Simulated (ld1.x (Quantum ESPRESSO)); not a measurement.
# A PAW potential for terbium, from input to tests, part 2 of 2

Aim: build the potential from the settings below, then test how well it stands in for the atom: other configurations, scattering, ghost states and the plane-wave cutoff that it needs.

ld1.x (Quantum ESPRESSO) 7.5; LDA (PW92), scalar-relativistic. Step numbers count through all parts.

### 3 Configuration tests

Contents of Tb.test.in:

```
 &input
   title='Tb', zed=65., rel=1, dft='PW', iswitch=2,
   config='[Xe] 4f9 5d0 6s2 6p0'
 /
 &test
   file_pseudo='Tb.UPF', nconf=10,
   configts(1)='4f9 5s2 5p6 5d0 6s2 6p0',
   configts(2)='4f9 5s2 5p6 5d0 6s1 6p0',
   configts(3)='4f9 5s2 5p6 5d0 6s0 6p0',
   configts(4)='4f8 5s2 5p6 5d0 6s0 6p0',
   configts(5)='4f9 5s2 5p6 5d0 6s1 6p1',
   configts(6)='4f9 5s2 5p6 5d1 6s0 6p0',
   configts(7)='4f9 5s2 5p6 5d0 6s1.5 6p0',
   configts(8)='4f10 5s2 5p6 5d0 6s0 6p0',
   configts(9)='4f9 5s2 5p6 5d0 6s2 6p0', lsdts(9)=1,
   configts(10)='4f9 5s2 5p6 5d0 6s1 6p0', lsdts(10)=1
 /
```

Started as:

```
$ ld1.x < Tb.test.in > Tb.test.out
```

Tb.test.out, the pseudopotential blocks:

```text
     ---------------------- Testing the pseudopotential ----------------------

     Tb
     scalar relativistic calculation

     atomic number is 65.00   valence charge is 19.00
     dft =SLA  PW   NOGX NOGC   lsd =0 sic =0 latt =0  beta=0.20 tr2=1.0E-14
     mesh =1263 r(mesh) =  99.54529 xmin = -7.00 dx = 0.01250

     n l     nl             e AE (Ry)        e PS (Ry)    De AE-PS (Ry)
     4 3     4F   1( 9.00)       -0.23803       -0.23813        0.00010
     1 0     5S   1( 2.00)       -3.50048       -3.50056        0.00008
     2 1     5P   1( 6.00)       -1.83372       -1.83380        0.00008
     3 2     5D   1( 0.00)       -0.10747       -0.10751        0.00004
     2 0     6S   1( 2.00)       -0.28310       -0.28313        0.00003
     3 1     6P   1( 0.00)       -0.08967       -0.08969        0.00003

     eps = 1.9E-15  iter = 12

     Etot =  -23402.431423 Ry,  -11701.215712 Ha, -318406.300275 eV
     Etotps =  -713.056115 Ry,    -356.528058 Ha,   -9701.622682 eV

     Ekin =     494.830713 Ry,     247.415356 Ha,    6732.514824 eV
     Encl =    -956.374224 Ry,    -478.187112 Ha,  -13012.134209 eV
     Ehrt =     244.748300 Ry,     122.374150 Ha,    3329.970260 eV
     Ecxc =    -496.260903 Ry,    -248.130452 Ha,   -6751.973557 eV
     (Ecc =     -99.322059 Ry,     -49.661030 Ha,   -1351.345457 eV)

     ---------------------- End of pseudopotential test ----------------------

     ---------------------- Testing the pseudopotential ----------------------

     Tb
     [...]
     n l     nl             e AE (Ry)        e PS (Ry)    De AE-PS (Ry)
     4 3     4F   1( 9.00)       -0.71087       -0.70253       -0.00834  !
     1 0     5S   1( 2.00)       -3.97820       -3.98062        0.00242
     2 1     5P   1( 6.00)       -2.30971       -2.30881       -0.00090
     3 2     5D   1( 0.00)       -0.53031       -0.52953       -0.00077
     2 0     6S   1( 1.00)       -0.66182       -0.66394        0.00212
     3 1     6P   1( 0.00)       -0.40709       -0.40724        0.00015

     eps = 2.4E-15  iter = 18

     Etot =  -23401.963134 Ry,  -11700.981567 Ha, -318399.928875 eV
     Etotps =  -712.586831 Ry,    -356.293416 Ha,   -9695.237749 eV
     dEtot_ae =       0.468289 Ry
     dEtot_ps =       0.469284 Ry,   Delta E=      -0.000995 Ry

     [...]
     ---------------------- End of pseudopotential test ----------------------

     ---------------------- Testing the pseudopotential ----------------------

     Tb
     [...]
     n l     nl             e AE (Ry)        e PS (Ry)    De AE-PS (Ry)
     4 3     4F   1( 9.00)       -1.25888       -1.23487       -0.02401  !
     1 0     5S   1( 2.00)       -4.53293       -4.54226        0.00934  !
     2 1     5P   1( 6.00)       -2.85997       -2.85965       -0.00031
     3 2     5D   1( 0.00)       -1.01132       -1.01104       -0.00029
     2 0     6S   1( 0.00)       -1.05372       -1.06517        0.01145  !
     3 1     6P   1( 0.00)       -0.72856       -0.73311        0.00455

     eps = 7.8E-16  iter = 23

     Etot =  -23401.101271 Ry,  -11700.550635 Ha, -318388.202628 eV
     Etotps =  -711.719029 Ry,    -355.859514 Ha,   -9683.430692 eV
     dEtot_ae =       1.330153 Ry
     dEtot_ps =       1.337087 Ry,   Delta E=      -0.006934 Ry

     [...]
     ---------------------- End of pseudopotential test ----------------------

     ---------------------- Testing the pseudopotential ----------------------

     Tb
     [...]
     n l     nl             e AE (Ry)        e PS (Ry)    De AE-PS (Ry)
     4 3     4F   1( 8.00)       -2.54044       -2.56639        0.02595  !
     1 0     5S   1( 2.00)       -5.64153       -5.62558       -0.01596  !
     2 1     5P   1( 6.00)       -3.89400       -3.89441        0.00041
     3 2     5D   1( 0.00)       -1.83610       -1.84963        0.01353  !
     2 0     6S   1( 0.00)       -1.67608       -1.66100       -0.01509  !
     3 1     6P   1( 0.00)       -1.25907       -1.25545       -0.00362

     eps = 5.1E-15  iter = 27

     Etot =  -23399.217683 Ry,  -11699.608842 Ha, -318362.575114 eV
     Etotps =  -709.838909 Ry,    -354.919454 Ha,   -9657.850360 eV
     dEtot_ae =       3.213740 Ry
     dEtot_ps =       3.217206 Ry,   Delta E=      -0.003466 Ry

     [...]
     ---------------------- End of pseudopotential test ----------------------

     ---------------------- Testing the pseudopotential ----------------------

     Tb
     [...]
     n l     nl             e AE (Ry)        e PS (Ry)    De AE-PS (Ry)
     4 3     4F   1( 9.00)       -0.34176       -0.33306       -0.00870  !
     1 0     5S   1( 2.00)       -3.60744       -3.60942        0.00198
     2 1     5P   1( 6.00)       -1.93941       -1.93814       -0.00127
     3 2     5D   1( 0.00)       -0.18497       -0.18359       -0.00138
     2 0     6S   1( 1.00)       -0.34297       -0.34452        0.00155
     3 1     6P   1( 1.00)       -0.13587       -0.13580       -0.00007

     eps = 9.8E-15  iter = 21

     Etot =  -23402.231655 Ry,  -11701.115827 Ha, -318403.582285 eV
     Etotps =  -712.855499 Ry,    -356.427750 Ha,   -9698.893163 eV
     dEtot_ae =       0.199769 Ry
     dEtot_ps =       0.200616 Ry,   Delta E=      -0.000847 Ry

     [...]
     ---------------------- End of pseudopotential test ----------------------

     ---------------------- Testing the pseudopotential ----------------------

     Tb
     [...]
     n l     nl             e AE (Ry)        e PS (Ry)    De AE-PS (Ry)
     4 3     4F   1( 9.00)       -0.58760       -0.58288       -0.00472
     1 0     5S   1( 2.00)       -3.84772       -3.85671        0.00899  !
     2 1     5P   1( 6.00)       -2.18637       -2.18328       -0.00310
     3 2     5D   1( 1.00)       -0.44794       -0.47599        0.02804  !
     2 0     6S   1( 0.00)       -0.60335       -0.60598        0.00263
     3 1     6P   1( 0.00)       -0.36387       -0.36018       -0.00369

     eps = 8.9E-15  iter = 31

     Etot =  -23401.818923 Ry,  -11700.909461 Ha, -318397.966786 eV
     Etotps =  -712.449897 Ry,    -356.224948 Ha,   -9693.374658 eV
     dEtot_ae =       0.612500 Ry
     dEtot_ps =       0.606219 Ry,   Delta E=       0.006282 Ry

     [...]
     ---------------------- End of pseudopotential test ----------------------

     ---------------------- Testing the pseudopotential ----------------------

     Tb
     [...]
     n l     nl             e AE (Ry)        e PS (Ry)    De AE-PS (Ry)
     4 3     4F   1( 9.00)       -0.46343       -0.46002       -0.00342
     1 0     5S   1( 2.00)       -3.72815       -3.72900        0.00085
     2 1     5P   1( 6.00)       -2.06081       -2.06031       -0.00050
     3 2     5D   1( 0.00)       -0.30891       -0.30850       -0.00041
     2 0     6S   1( 1.50)       -0.46650       -0.46713        0.00063
     3 1     6P   1( 0.00)       -0.24172       -0.24166       -0.00006

     eps = 2.6E-15  iter = 16

     Etot =  -23402.244693 Ry,  -11701.122347 Ha, -318403.759686 eV
     Etotps =  -712.869167 Ry,    -356.434583 Ha,   -9699.079121 eV
     dEtot_ae =       0.186730 Ry
     dEtot_ps =       0.186948 Ry,   Delta E=      -0.000218 Ry

     [...]
     ---------------------- End of pseudopotential test ----------------------
```

3 tests gave no usable energy difference (4f10 5s2 5p6 5d0 6s0 6p0); the test run stopped with "negative rho".

Excitation and ionisation energies from 4f9 5s2 5p6 5d0 6s2 6p0, with the error of the potential.

```tsv
valence configuration	charge	ΔE all-electron (eV)	error AE − PS (meV)
4f9 5s2 5p6 5d0 6s1 6p0	+1	6.371	-14
4f9 5s2 5p6 5d0 6s0 6p0	+2	18.098	-94
4f8 5s2 5p6 5d0 6s0 6p0	+3	43.725	-47
4f9 5s2 5p6 5d0 6s1 6p1	0	2.718	-12
4f9 5s2 5p6 5d1 6s0 6p0	+1	8.333	+85
4f9 5s2 5p6 5d0 6s1.5 6p0	+0.5	2.541	-3.0
```

### 4 Scattering by logarithmic derivatives

Taken from the files of the generation run. The phase is arctan(r·u′/u) with u = r·R, unwrapped, with energies in Ry. A pole is an energy at which the radial function vanishes at the test radius. The pseudo phase is shifted by a multiple of π to meet the all-electron one at the reference energy. Levels narrower than the energy grid can be missing from the poles. Left out: p, d, where the overlap operator is not positive , so their phases aren't trusted. The last column is the largest difference on the grid between −1 and +1 Ry.

| channel | radius (bohr) | reference (Ry) | poles AE | poles PS | window around the reference with phases within 0.05 rad (Ry) | largest difference near zero (rad) |
| --- | --- | --- | --- | --- | --- | --- |
| s | 3.38 | -0.28 | -3.48, 1.28 | -3.49, 1.30 | below 3.0 | 0.002 |
| f | 3.38 | -0.24 | -0.22, 2.64 | -0.22, 2.64 | the whole range | 0.001 |

Phases (rad) along the scan:

```
E (Ry)    s AE    s PS    f AE    f PS
 -6.00   1.442   1.442   1.455   1.455
 -5.48   1.435   1.435   1.450   1.450
 -4.96   1.427   1.427   1.445   1.445
 -4.44   1.416   1.416   1.438   1.438
 -3.92   1.399   1.399   1.431   1.431
 -3.40  -1.716  -1.716   1.422   1.422
 -2.88  -1.762  -1.762   1.411   1.411
 -2.36  -1.793  -1.793   1.397   1.397
 -1.84  -1.837  -1.837   1.379   1.379
 -1.32  -1.916  -1.916   1.355   1.355
 -0.80  -2.114  -2.113   1.316   1.316
 -0.28  -3.049  -3.049   1.055   1.054
  0.24  -4.338  -4.337  -1.952  -1.952
  0.76  -4.607  -4.604  -2.252  -2.252
  1.28  -4.713  -4.709  -3.594  -3.595
  1.80  -4.784  -4.777  -4.442  -4.443
  2.32  -4.855  -4.840  -4.645  -4.645
  2.84  -4.959  -4.923  -4.748  -4.748
  3.36  -5.220  -5.082  -4.841  -4.841
  3.88  -6.497  -5.622  -4.994  -4.995
  4.40  -7.464  -7.087  -5.658  -5.674
  4.92  -7.665  -7.539  -7.381  -7.387
```

### 5 Plane-wave convergence, by spherical Bessel functions

This step uses the generator's waves and projectors in a separate script. Basis: spherical Bessel functions vanishing at 20 bohr, q² up to the cutoff; potential fixed at the reference.

No cutoffs are read. The overlap operator is not positive in p, d (lowest eigenvalue -0.598), so the test is not defined there. Ghost test: ghost state, bound below the all-electron valence or empty levels of the same l: s at -96.5 eV (p, d not tested).

### 6 Outcome

This closing draws on all 2 parts.

```
                                                quantity                                                    value
                                                 cutoffs                                           not determined
                                            bound ghosts                                           s at -96.47 eV
                            largest test error (AE − PS)  -94 meV, for 4f9 5s2 5p6 5d0 6s0 6p0 (3 tests unsolved)
largest phase difference near zero energy, channels read                                                0.002 rad
         lowest eigenvalue of the overlap (Bessel basis)                                               -0.598 (d)
```

**Reading.** A bound ghost (s) makes it unfit for use: electrons can fall into a state that the atom doesn't have. The overlap operator is not positive definite in p, d, so a plane-wave run would break down once the basis is large enough. The worst unpolarised test, 4f9 5s2 5p6 5d0 6s0 6p0, is off by 94 meV on 18.1 eV; by total energies transferability rates as fair where solved. The test run broke off, so later configurations gave nothing; the verdict rests on few tests. No cutoffs are read. Near zero energy the phases of the channels with partial waves that could be evaluated agree within 0.002 rad. All of this concerns the isolated atom, not yet a solid.

Run time: the run behind this took 3.2 s of wall time on one thread of Arm Neoverse V1. The machine was shared with other jobs, which can slow a run.
